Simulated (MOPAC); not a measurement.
# C8H8 (SMILES C=Cc1ccccc1) at PM6-DH+

Aim: the vertical ionisation energy of C8H8 at PM6-DH+, from 2 runs. 

The calculation is run with MOPAC 23.2.5.

8 further runs of the same task are left out: 1 that didn't finish, 7 set aside as unsound or not needed.

**1. Starting point**

C8H8 has 16 atoms, charge 0, and is taken as a singlet. SMILES: `C=Cc1ccccc1`. Geometry: optimised at PM6-DH+. This is one conformer, not always the lowest.

Bond lengths: C1–C2 1.334 Å, C2–C3 1.472 Å, C3–C4 1.405 Å, C4–C5 1.397 Å, C5–C6 1.398 Å, C6–C7 1.399 Å, C3–C8 1.408 Å, C7–C8 1.396 Å, C1–H9 1.081 Å, C1–H10 1.081 Å, C2–H11 1.096 Å, C4–H12 1.089 Å, C5–H13 1.089 Å, C6–H14 1.088 Å, C7–H15 1.089 Å, C8–H16 1.089 Å. Some angles: C1–C2–C3 125.2°, C2–C3–C4 122.1°, C2–C3–C8 118.9°, C4–C3–C8 119.0°, C3–C4–C5 120.4°, C4–C5–C6 120.3°, C5–C6–C7 119.7°, C6–C7–C8 120.2°, C3–C8–C7 120.4°, C1–C2–H11 120.1°.

**2. The harmonic vibrations at PM6-DH+**

The input, c8h8.mop:

```
THERMO FORCE PM6-DH+ AUX(PRECISION=6) THREADS=1
frequencies of C8H8
C=Cc1ccccc1
C      2.799108 1    -0.523552 1     0.100898 1
C      1.600651 1    -0.965192 1     0.487432 1
C      0.315782 1    -0.317893 1     0.175322 1
C      0.239736 1     0.861032 1    -0.585953 1
C     -0.998718 1     1.445364 1    -0.862235 1
C     -2.175169 1     0.862034 1    -0.383397 1
C     -2.109011 1    -0.311599 1     0.375235 1
C     -0.874117 1    -0.899122 1     0.653949 1
H      2.954767 1     0.368149 1    -0.489950 1
H      3.720252 1    -1.030092 1     0.351621 1
H      1.517829 1    -1.878950 1     1.086083 1
H      1.150746 1     1.323337 1    -0.963803 1
H     -1.046232 1     2.358596 1    -1.453300 1
H     -3.138820 1     1.318237 1    -0.599743 1
H     -3.023696 1    -0.768527 1     0.749529 1
H     -0.833473 1    -1.812472 1     1.245064 1
```

Launch:

```console
$ mopac c8h8.mop
```

c8h8.out, cut to the lines that bear on the results:

```text
MOPAC v23.2.5
PM6-DH+ CALCULATION RESULTS
[...]
           Empirical Formula: C8 H8  =    16 atoms
      MOLECULAR POINT GROUP   :   Cs
[...]
 DIPOLE           X         Y         Z       TOTAL
 POINT-CHG.     0.057    -0.023     0.002     0.062
 HYBRID        -0.044    -0.004    -0.000     0.045
 SUM            0.013    -0.027     0.002     0.030
          GRADIENT NORM =   0.11616
[...]
          ZERO POINT ENERGY      78.025 KCAL/MOL
[...]
 FREQUENCY            21.94         C  1 -- C  2         +37.8% (999.0%)      0.0%
[...]
 FREQUENCY           178.34         C  2 -- C  3         +16.7% (169.1%)      0.0%
[...]
 FREQUENCY          2755.42         C  6 -- H 14         +39.3% ( 63.3%)    100.0%
[...]
 FREQUENCY          2758.35         C  8 -- H 16         +31.1% ( 56.3%)    100.0%
[...]
 FREQUENCY          2768.29         C  6 -- H 14         +33.8% ( 58.7%)    100.0%
[...]
 FREQUENCY          2784.44         C  1 -- H 10         +53.3% ( 72.3%)     95.8%
[...]
   TEMP. (K)   PARTITION FUNCTION   H.O.F.    ENTHALPY  HEAT CAPACITY ENTROPY
                                   KCAL/MOL   CAL/MOLE    CAL/K/MOL  CAL/K/MOL
 298.00  VIB.     0.6224D+02                  2663.5884    20.7764    17.1472
         ROT.     0.2812D+06                   888.2803     2.9808    27.9138
         INT.     0.1750D+08                  3551.8687    23.7572    45.0610
         TRA.     0.1028D+28                  1480.4672     4.9680    39.8370
         TOT.                       36.783    5032.3359    28.7252    84.8980
 200.00  VIB.     0.1537D+02                  1070.5627    11.9200    10.7823
         ROT.     0.1546D+06                   596.1613     2.9808    26.7251
[...]
           FORCE CONSTANT IN CARTESIAN COORDINATES (Millidynes/A)
    ATOM   CHEMICAL       X               Y               Z
   NUMBER   SYMBOL  FORCE CONSTANT  FORCE CONSTANT  FORCE CONSTANT
      1       C       13.451303        6.587978        2.017323
      2       C       14.085389        7.716856        2.167946
      3       C       10.421892       10.819389        2.345617
      4       C        9.531717       10.183716        2.203885
      5       C       10.169801        9.652404        2.214505
      6       C        9.994474        9.771365        2.206000
      7       C        9.567495       10.257912        2.216130
      8       C        9.934475        9.757871        2.206264
      9       H        1.941333        2.980789        0.349192
     10       H        1.867836        3.076355        0.346576
[...]
 * JOB ENDED NORMALLY *
[...]
```

Wall time 0.42 s (1 thread of Arm Neoverse V1, shared host).

**3. The doublet cation: a single-point energy at PM6-DH+**

The input, input.mop:

```
PM6-DH+ UHF 1SCF DISP CHARGE=1 DOUBLET AUX(PRECISION=9) THREADS=1


C      2.799108 1    -0.523552 1     0.100898 1
C      1.600651 1    -0.965192 1     0.487432 1
C      0.315782 1    -0.317893 1     0.175322 1
C      0.239736 1     0.861032 1    -0.585953 1
C     -0.998718 1     1.445364 1    -0.862235 1
C     -2.175169 1     0.862034 1    -0.383397 1
C     -2.109011 1    -0.311599 1     0.375235 1
C     -0.874117 1    -0.899122 1     0.653949 1
H      2.954767 1     0.368149 1    -0.489950 1
H      3.720252 1    -1.030092 1     0.351621 1
H      1.517829 1    -1.878950 1     1.086083 1
H      1.150746 1     1.323337 1    -0.963803 1
H     -1.046232 1     2.358596 1    -1.453300 1
H     -3.138820 1     1.318237 1    -0.599743 1
H     -3.023696 1    -0.768527 1     0.749529 1
H     -0.833473 1    -1.812472 1     1.245064 1
```

Launch:

```console
$ mopac input.mop
```

input.out, cut to the lines that bear on the results:

```text
MOPAC v23.2.5
PM6-DH+ CALCULATION RESULTS
[...]
           Empirical Formula: C8 H8  =    16 atoms
      MOLECULAR POINT GROUP   :   Cs
[...]
     SCF FIELD WAS ACHIEVED
[...]
                              SUM =        235.89401 KCAL/MOL = FINAL HEAT OF FORMATION
          TOTAL ENERGY            =      -1078.65551 EV
          ELECTRONIC ENERGY       =      -5018.42226 EV
          CORE-CORE REPULSION     =       3939.76675 EV
          COSMO AREA              =        151.87 SQUARE ANGSTROMS
          COSMO VOLUME            =        145.30 CUBIC ANGSTROMS
          IONIZATION POTENTIAL    =         14.912582 EV
          ALPHA SOMO LUMO (EV)    =        -14.913 -5.913
          BETA  SOMO LUMO (EV)    =        -15.132 -8.161
          NO. OF ALPHA ELECTRONS  =         20
          NO. OF BETA  ELECTRONS  =         19
          MOLECULAR WEIGHT        =        104.1512         POINT GROUP:  Cs
[...]
              NET ATOMIC CHARGES AND DIPOLE CONTRIBUTIONS
  ATOM NO.   TYPE          CHARGE      No. of ELECS.   s-Pop       p-Pop
    1          C          -0.077006        4.0770     1.14431     2.93270
    2          C          -0.178942        4.1789     1.12073     3.05821
    3          C           0.180711        3.8193     1.11299     2.70630
    4          C          -0.119318        4.1193     1.12400     2.99532
    5          C          -0.130711        4.1307     1.11898     3.01173
    6          C           0.045120        3.9549     1.13202     2.82286
    7          C          -0.135730        4.1357     1.11918     3.01655
    8          C          -0.108031        4.1080     1.12655     2.98148
    9          H           0.167068        0.8329     0.83293
   10          H           0.187256        0.8127     0.81274
   11          H           0.197819        0.8022     0.80218
   12          H           0.189549        0.8105     0.81045
[...]
 DIPOLE           X         Y         Z       TOTAL
 POINT-CHG.     1.003    -0.085    -0.031     1.007
 HYBRID         0.083     0.021    -0.020     0.088
 SUM            1.085    -0.063    -0.052     1.089
[...]
                    (S**2)  =    0.886308
[...]
 * JOB ENDED NORMALLY *
[...]
```

Run time: 0.04 s. Hardware: 1 thread of Arm Neoverse V1, shared host.

**4. Outcome**

Level: PM6-DH+.

| quantity | value |
| --- | --- |
| run 2, PM6-DH+: heat of formation | 36.8 kcal/mol |
| run 2, PM6-DH+: lowest harmonic wavenumber | 22 cm⁻¹ |
| run 2, PM6-DH+: highest harmonic wavenumber | 2784 cm⁻¹ |
| run 2, PM6-DH+: zero-point energy | 326.5 kJ/mol |
| doublet cation: total energy | -39.63986 Eh |
| doublet cation: HOMO energy (over α and β) | -14.91 eV |
| doublet cation: LUMO energy (over α and β) | -8.16 eV |
| doublet cation: dispersion energy | -6.01 kJ/mol |
| doublet cation: heat of formation | 235.9 kcal/mol |
| doublet cation: ⟨S²⟩ | 0.886 |
| vertical ionisation energy (to the doublet cation) | 8.634 eV |

**Reading.** The vertical ionisation energy comes to 8.63 eV (199 kcal/mol). All 42 modes (run 2, PM6-DH+) are real, though the softest (22 cm⁻¹) is within numerical noise. ⟨S²⟩ (doublet cation) is 0.89 where a pure doublet has 0.75: the reference is spin-contaminated.
